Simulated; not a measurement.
ZrB under changes of volume

One of the cells (12.568 Å³/atom); the others are scaled copies at fixed shape and fractional positions:

```
Zr B
1.0
     0.00000    2.32500    2.32500
     2.32500    0.00000    2.32500
     2.32500    2.32500    0.00000
Zr B
1 1
Direct
  0.00000 0.00000 0.00000
  0.50000 0.50000 0.50000
```

| Property | Result |
| --- | --- |
| Program | unnamed code |
| Functional | r2SCAN |
| Potentials or basis | built-in PAW |
| Cutoff | 500 eV (not typed: the program's choice for these potentials) |
| k mesh | 10 × 10 × 10 |
| Occupations | fermi-dirac, width 0.05 eV |
| Spin | no spin polarisation |

| volume (Å³/atom) | energy over the lowest point (meV/atom) | pressure (GPa) |
| --- | --- | --- |
| 11.814 | ? | ? |
| 12.065 | 267.15 | 49.1 |
| 12.317 | 195.38 | 42.5 |
| 12.568 | 133.58 | 36.5 |
| 12.819 | 80.89 | 30.9 |
| 13.071 | 36.60 | 25.8 |
| 13.322 | 0.00 | 21.1 |

What does the run at 11.814 Å³/atom give?

Energy over the lowest point 349.76 meV/atom; pressure 56.3 GPa.

Worked out: A Birch-Murnaghan fit of order 3 (a polynomial in V^(-2/3)) to the other rows has no minimum within the range. It gives 349.38 meV/atom at 11.814 Å³/atom, against the run's 349.76, and -dE/dV = 56.1 GPa, against 56.3.

Energies are extrapolated to zero smearing.

Caveats: the PAW data sets come from PBE, with cores solved anew for the run's functional, which leaves a small shift of forces and pressure.

Run times: 7 timed runs behind this (r2SCAN single point; inputs of 2 atoms) took 1.3 to 1.7 s of wall time each (median 1.6 s), on 2 threads of Arm Neoverse V1. Launch command: `dft run input.yaml --threads 2 --pin off --max-ram 5632MiB --backend cpu --events-out ev --progress --plain --runs-dir out`. The hosts were shared with other jobs. The program was a development build.
